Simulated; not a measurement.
# A two-dimensional sheet of C of the honeycomb type: buckling against lattice constant

Method: DFT r2SCAN, scalar-relativistic, plane waves, PAW.

## 1. The structure to begin with

Symmetry: P-3m1, No. 164, trigonal system. Conventional cell: a = 2.580 Å, b = 2.580 Å, c = 28.000 Å, α = 90.00°, β = 90.00°, γ = 120.00°. C (site symmetry 3m) has 3 C at 1.52 Å as nearest neighbours.

As a file:

```
C
1.0
     2.57953    0.00000    0.00000
    -1.28976    2.23393    0.00000
     0.00000    0.00000   28.00000
C
2
Cartesian
  0.0000 1.4893 14.1520
  1.2898 0.7446 13.8480
```

## 5. Plan of the scan

Atoms count from 1 in the order of the input.

The lattice constant and the buckling of a sheet are varied, nothing relaxed.

- lattice constant a of the sheet (both vectors scaled alike): 8 values from 2.210 to 2.652 Å
- buckling: height of C1 above C2: 8 values from 0.000 to 1.000 Å

Nothing else is relaxed. Points are written as (first, second).

(The set-up runs are not shown.)

## 6. Grid point (2.337 Å, 0.000 Å)

Along c the cell is not periodic, so the sheet has no images above or below.

File input.yaml:

```yaml
crystal:
  lattice:
    - [2.337, 0.0, 0.0]
    - [-1.1685, 2.0239013686, 0.0]
    - [0.0, 0.0, 28.0]
  atoms:
    - { symbol: C, position: [0.3333333333, 0.6666666667, 0.5] }
    - { symbol: C, position: [0.6666666667, 0.3333333333, 0.5] }
  periodic: [true, true, false]
basis:
  ecutwfc: 500
kpoints:
  mp_grid: { grid: [21, 21, 1] }
hamiltonian:
  xc: r2scan
scf:
  occupations: { method: gaussian, width: 0.1 }
output:
  forces: true
  stress: true
  eigenvalues: true
```

On the command line:

```sh
> dft run input.yaml --threads 4 --pin off --max-ram 12288MiB --backend cpu --events-out ev --progress --plain --runs-dir out
```

What time and memory should one allow on 4 threads of AMD EPYC 9R45 (Zen 5), shared host?

About 1 s, with a peak of 0.75 GiB.
